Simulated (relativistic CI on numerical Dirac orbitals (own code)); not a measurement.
# Nd⁴¹⁺: one ion under different settings

Aim: see what numerical and physical settings do to the SCF, the total energy and the lowest levels of Nd⁴¹⁺.

Program: relativistic CI on numerical Dirac orbitals (own code) version 3. Level of theory: Dirac-Coulomb-Breit CI, KLI orbitals optimised for each configuration, model QED (radiative potential, 1s self-energy scaled to tabulated hydrogen-like ionisation energies), numerical settings as typed. These are calculated values, not measurements, unless marked.

## (1) The atom as given

| Property | Result |
| --- | --- |
| ion | Nd⁴¹⁺ (Nd XLII) |
| nuclear charge | 60 |
| electrons | 19 |
| isotope | A = 142 |

## (2) The usual input

Settings, as recorded:

```ini
atom Nd  Z=60  charge=41  electrons=19
nucleus A=142  rms_radius_fm=4.9123
hamiltonian dirac-coulomb  breit=on  qed=on  c_scale=1
orbitals kli  potential=per-configuration
slater_scale 1
correlation none
mixing on
grid step=0.0125 r_max=3
scf mixing=0.4 start=green max_iterations=150 tolerance=2e-08 node_fill=0.05
configurations
  [Ar] 3d
  [Ne] 3s2 3p5 3d2
end
```

Launch:

```bash
$ python run_levels.py task.json out
```

task.json lists these runs, among others, and the program works through them in turn.

Main fields of the result record, rounded:

```text
status: converged
levels [i, E_cm, J2, conf, term, w_term, w_jj]:
  - [0, 0, 3, "3p6 3d", "2D", 1, 1]
  - [1, 228878.84, 5, "3p6 3d", "2D", 1, 1]
  - [2, 1528518.8, 1, "3p5 3d2", "4D*", 0.8865, 0.8685]
  - [3, 1533679.6, 3, "3p5 3d2", "4D*", 0.5009, 0.9481]
  - [4, 1577025.2, 5, "3p5 3d2", "4F*", 0.3775, 0.929]
  - [5, 1601476.7, 7, "3p5 3d2", "4G*", 0.3571, 0.9699]
  - [6, 1719956.9, 3, "3p5 3d2", "4P*", 0.3281, 0.8763]
  - [7, 1733196.4, 5, "3p5 3d2", "4D*", 0.4974, 0.9635]
  - [8, 1765499.6, 9, "3p5 3d2", "4G*", 0.7192, 0.9914]
  - [9, 1775146, 7, "3p5 3d2", "4D*", 0.4251, 0.8991]
  - [10, 1800953.9, 3, "3p5 3d2", "4D*", 0.3933, 0.8987]
  - [11, 1814927.9, 5, "3p5 3d2", "4P*", 0.4556, 0.9663]
  - [12, 1826671.9, 11, "3p5 3d2", "4G*", 0.5108, 0.8934]
  - [13, 1840059.6, 7, "3p5 3d2", "2G*", 0.4149, 0.9777]
  - "... 16 more rows left out ..."
total_energy [Ha]: -8212.2231274
n_levels_all: 47
overlap: 4.03248e-12
scf_iterations: [9, 10]
orbital_energies [Ha]: {"1s": -1682.31, "2s": -345.094, "2p1/2": -332.091, "2p3/2": -312.678, "3s": -130.442, "3p1/2": -125.413, "3p3/2": -120.741, "3d3/2": -113.221, "3d5/2": -112.114}
configurations [conf, odd, states, E_av_Ha, breit_Ha, qed_Ha]:
  - ["3p6 3d", 0, 10, -8224.711693, 7.571, 5.544]
  - ["3p5 3d2", 1, 270, -8214.904899, 7.495, 5.537]
scf_steps of the first configuration [iteration, E_Ha, residual, outer_eigenvalue_Ha]:
  - [1, -8171.774536, 5.03, -157.9]
  - [2, -8207.090941, 2.93, -137.2]
  - [3, -8224.692763, 0.0811, -112.1]
  - [4, -8224.710625, 0.025, -112.4]
  - [5, -8224.711663, 0.000767, -112.1]
  - [6, -8224.711687, 0.000177, -112.1]
  - [7, -8224.711693, 2.22e-06, -112.1]
  - [8, -8224.711693, 2.32e-07, -112.1]
  - [9, -8224.711693, 1.72e-08, -112.1]
```

Run time: 0.1 s. Hardware: 1 thread, shared host.

## (3) Potential mixing 0.1

Settings: those of step 2 with these lines changed.

```diff
@@ -8,3 +8,3 @@
 grid step=0.0125 r_max=3
-scf mixing=0.4 start=green max_iterations=150 tolerance=2e-08 node_fill=0.05
+scf mixing=0.1 start=green max_iterations=150 tolerance=2e-08 node_fill=0.05
 configurations
```

From the record:

```text
status: converged
levels [i, E_cm, J2, conf, term, w_term]:
  - [0, 0, 3, "3p6 3d", "2D", 1]
  - [1, 228878.84, 5, "3p6 3d", "2D", 1]
  - [2, 1528518.8, 1, "3p5 3d2", "4D*", 0.8865]
  - [3, 1533679.6, 3, "3p5 3d2", "4D*", 0.5009]
  - [4, 1577025.2, 5, "3p5 3d2", "4F*", 0.3775]
  - [5, 1601476.7, 7, "3p5 3d2", "4G*", 0.3571]
  - [6, 1719956.9, 3, "3p5 3d2", "4P*", 0.3281]
  - [7, 1733196.4, 5, "3p5 3d2", "4D*", 0.4974]
  - "... 22 more rows left out ..."
total_energy [Ha]: -8212.2231275
n_levels_all: 47
overlap: 4.03302e-12
scf_iterations: [11, 11]
orbital_energies [Ha]: {"1s": -1682.31, "2s": -345.094, "2p1/2": -332.091, "2p3/2": -312.678, "3s": -130.442, "3p1/2": -125.413, "3p3/2": -120.741, "3d3/2": -113.221, "3d5/2": -112.114}
configurations [conf, odd, states, E_av_Ha, breit_Ha, qed_Ha]:
  - ["3p6 3d", 0, 10, -8224.711693, 7.571, 5.544]
  - ["3p5 3d2", 1, 270, -8214.904899, 7.495, 5.537]
scf_steps of the first configuration [iteration, E_Ha, residual, outer_eigenvalue_Ha]:
  - [1, -8171.774536, 5.03, -157.9]
  - [2, -8182.161244, 4.52, -152.5]
  - [3, -8224.660111, 0.13, -112.1]
  - [4, -8224.698906, 0.061, -112.5]
  - [5, -8224.711653, 0.000702, -112.1]
  - [6, -8224.711646, 0.00124, -112.1]
  - [7, -8224.711693, 8.41e-06, -112.1]
  - [8, -8224.711693, 8.39e-06, -112.1]
  - [9, -8224.711693, 2.13e-07, -112.1]
  - [10, -8224.711693, 2e-07, -112.1]
  - [11, -8224.711693, 2.74e-10, -112.1]
```

It took 0.11 s on 1 thread, shared host.

## (4) Nuclear radius 5.4035

Settings, as recorded:

```ini
atom Nd  Z=60  charge=41  electrons=19
nucleus A=142  rms_radius_fm=5.4035
hamiltonian dirac-coulomb  breit=on  qed=on  c_scale=1
orbitals kli  potential=per-configuration
slater_scale 1
correlation none
mixing on
grid step=0.0125 r_max=3
scf mixing=0.4 start=green max_iterations=150 tolerance=2e-08 node_fill=0.05
configurations
  [Ar] 3d
  [Ne] 3s2 3p5 3d2
end
```

From the record:

```text
status: converged
levels [i, E_cm, J2, conf, term, w_term]:
  - [0, 0, 3, "3p6 3d", "2D", 1]
  - [1, 228879.31, 5, "3p6 3d", "2D", 1]
  - [2, 1528519.8, 1, "3p5 3d2", "4D*", 0.8865]
  - [3, 1533680.6, 3, "3p5 3d2", "4D*", 0.5009]
  - [4, 1577026.2, 5, "3p5 3d2", "4F*", 0.3775]
  - [5, 1601477.8, 7, "3p5 3d2", "4G*", 0.3571]
  - [6, 1719957.9, 3, "3p5 3d2", "4P*", 0.3281]
  - [7, 1733197.8, 5, "3p5 3d2", "4D*", 0.4974]
  - "... 22 more rows left out ..."
total_energy [Ha]: -8212.1274031
n_levels_all: 47
overlap: 4.03471e-12
scf_iterations: [9, 10]
orbital_energies [Ha]: {"1s": -1682.27, "2s": -345.089, "2p1/2": -332.091, "2p3/2": -312.679, "3s": -130.441, "3p1/2": -125.413, "3p3/2": -120.741, "3d3/2": -113.221, "3d5/2": -112.114}
configurations [conf, odd, states, E_av_Ha, breit_Ha, qed_Ha]:
  - ["3p6 3d", 0, 10, -8224.614205, 7.57, 5.542]
  - ["3p5 3d2", 1, 270, -8214.80742, 7.495, 5.535]
scf_steps of the first configuration [iteration, E_Ha, residual, outer_eigenvalue_Ha]:
  - [1, -8171.67747, 5.03, -157.9]
  - [2, -8206.993592, 2.93, -137.2]
  - [3, -8224.595275, 0.0811, -112.1]
  - [4, -8224.613137, 0.025, -112.4]
  - [5, -8224.614175, 0.000767, -112.1]
  - [6, -8224.614199, 0.000177, -112.1]
  - [7, -8224.614205, 2.22e-06, -112.1]
  - [8, -8224.614205, 2.32e-07, -112.1]
  - [9, -8224.614205, 1.72e-08, -112.1]
```

Wall time 0.1 s (1 thread, shared host).

The changed nuclear radius is not that of the isotope named.

## (5) Breit term off, grid step 0.02, start potential bare

Settings, as recorded:

```ini
atom Nd  Z=60  charge=41  electrons=19
nucleus A=142  rms_radius_fm=4.9123
hamiltonian dirac-coulomb  breit=off  qed=on  c_scale=1
orbitals kli  potential=per-configuration
slater_scale 1
correlation none
mixing on
grid step=0.02 r_max=3
scf mixing=0.4 start=bare max_iterations=150 tolerance=2e-08 node_fill=0.05
configurations
  [Ar] 3d
  [Ne] 3s2 3p5 3d2
end
```

From the record:

```text
status: converged
levels [i, E_cm, J2, conf, term, w_term]:
  - [0, 0, 3, "3p6 3d", "2D", 1]
  - [1, 236124.47, 5, "3p6 3d", "2D", 1]
  - [2, 1535550.9, 1, "3p5 3d2", "4D*", 0.8839]
  - [3, 1539519, 3, "3p5 3d2", "4D*", 0.4939]
  - [4, 1585250, 5, "3p5 3d2", "4F*", 0.376]
  - [5, 1610879, 7, "3p5 3d2", "4G*", 0.3546]
  - [6, 1725692.8, 3, "3p5 3d2", "4P*", 0.3222]
  - [7, 1745864.2, 5, "3p5 3d2", "4D*", 0.497]
  - "... 22 more rows left out ..."
total_energy [Ha]: -8219.813407
n_levels_all: 47
overlap: 1.0312e-10
scf_iterations: [9, 9]
orbital_energies [Ha]: {"1s": -1682.31, "2s": -345.094, "2p1/2": -332.091, "2p3/2": -312.678, "3s": -130.442, "3p1/2": -125.413, "3p3/2": -120.741, "3d3/2": -113.221, "3d5/2": -112.114}
configurations [conf, odd, states, E_av_Ha, breit_Ha, qed_Ha]:
  - ["3p6 3d", 0, 10, -8224.711552, 0, 5.544]
  - ["3p5 3d2", 1, 270, -8214.904759, 0, 5.537]
scf_steps of the first configuration [iteration, E_Ha, residual, outer_eigenvalue_Ha]:
  - [1, -8151.633562, 7.06, -201.1]
  - [2, -8199.56144, 4.26, -162.4]
  - [3, -8224.521853, 0.268, -111]
  - [4, -8224.694078, 0.078, -112.5]
  - [5, -8224.711467, 0.00214, -112.1]
  - [6, -8224.71155, 4.89e-05, -112.1]
  - [7, -8224.711552, 8.35e-07, -112.1]
  - [8, -8224.711552, 4.78e-07, -112.1]
  - [9, -8224.711552, 9.21e-09, -112.1]
```

It took 0.069 s on 1 thread, shared host.

## (6) QED terms off, node fill 0.01, speed-of-light factor 0.8

Settings, as recorded:

```ini
atom Nd  Z=60  charge=41  electrons=19
nucleus A=142  rms_radius_fm=4.9123
hamiltonian dirac-coulomb  breit=on  qed=off  c_scale=0.8
orbitals kli  potential=per-configuration
slater_scale 1
correlation none
mixing on
grid step=0.0125 r_max=3
scf mixing=0.4 start=green max_iterations=150 tolerance=2e-08 node_fill=0.01
configurations
  [Ar] 3d
  [Ne] 3s2 3p5 3d2
end
```

From the record:

```text
status: converged
levels [i, E_cm, J2, conf, term, w_term]:
  - [0, 0, 3, "3p6 3d", "2D", 1]
  - [1, 357463.33, 5, "3p6 3d", "2D", 1]
  - [2, 1573106.4, 3, "3p5 3d2", "4D*", 0.4297]
  - [3, 1577309.3, 1, "3p5 3d2", "4D*", 0.8513]
  - [4, 1616886.2, 5, "3p5 3d2", "4F*", 0.355]
  - [5, 1636724, 7, "3p5 3d2", "2G*", 0.3421]
  - [6, 1772007.2, 3, "3p5 3d2", "2P*", 0.2772]
  - [7, 1895462.9, 5, "3p5 3d2", "4D*", 0.499]
  - "... 22 more rows left out ..."
total_energy [Ha]: -8435.5256962
n_levels_all: 47
overlap: 3.48834e-12
scf_iterations: [10, 10]
orbital_energies [Ha]: {"1s": -1737.8, "2s": -360.08, "2p1/2": -345.959, "2p3/2": -313.207, "3s": -134.601, "3p1/2": -129.221, "3p3/2": -121.325, "3d3/2": -113.679, "3d5/2": -111.939}
configurations [conf, odd, states, E_av_Ha, breit_Ha, qed_Ha]:
  - ["3p6 3d", 0, 10, -8446.832455, 12.28, 0]
  - ["3p5 3d2", 1, 270, -8435.442591, 12.16, 0]
scf_steps of the first configuration [iteration, E_Ha, residual, outer_eigenvalue_Ha]:
  - [1, -8389.459105, 5.24, -158.4]
  - [2, -8427.750744, 3.05, -137.4]
  - [3, -8446.816675, 0.0875, -112]
  - [4, -8446.831395, 0.0247, -112.2]
  - [5, -8446.832408, 0.000535, -111.9]
  - [6, -8446.832443, 0.000159, -111.9]
  - [7, -8446.832455, 2.65e-06, -111.9]
  - [8, -8446.832455, 1.28e-07, -111.9]
  - [9, -8446.832455, 2.02e-08, -111.9]
  - [10, -8446.832455, 1.2e-10, -111.9]
```

Run time: 0.078 s. Hardware: 1 thread, shared host.

A changed speed of light describes a fictitious ion. 

## (7) The runs side by side

| setting | total energy less usual (Ha) | largest shift of a level among the lowest eight of both runs, same label and place (cm⁻¹) | SCF iterations | time | lowest level | kind of change |
| --- | --- | --- | --- | --- | --- | --- |
| usual | 0 | 0 | 19 | 0.1 s | 3d 2D3/2 | - |
| potential mixing 0.1 | 0 | 0 | 22 | 0.11 s | 3d 2D3/2 | numerical |
| nuclear radius 5.4035 | 0.0957 | 1.44 | 19 | 0.1 s | 3d 2D3/2 | unphysical constant |
| Breit term off, grid step 0.02, start potential bare | -7.59 | 12700 | 18 | 0.069 s | 3d 2D3/2 | model term |
| QED terms off, node fill 0.01, speed-of-light factor 0.8 | -223 | 162000 | 20 | 0.078 s | 3d 2D3/2 | unphysical constant |

## (8) Outcome

| quantity | value |
| --- | --- |
| lowest level, usual settings | 3d 2D3/2 |
| total energy | -8212.2231 Ha |
| first excitation | 228879 cm⁻¹ |

What this shows: Among the runs whose levels can be followed, they move most under «QED terms off, node fill 0.01, speed-of-light factor 0.8» (unphysical constant), by up to 162000 cm⁻¹. No visible change in the result comes from «potential mixing 0.1». Only the listed configurations are in the model.
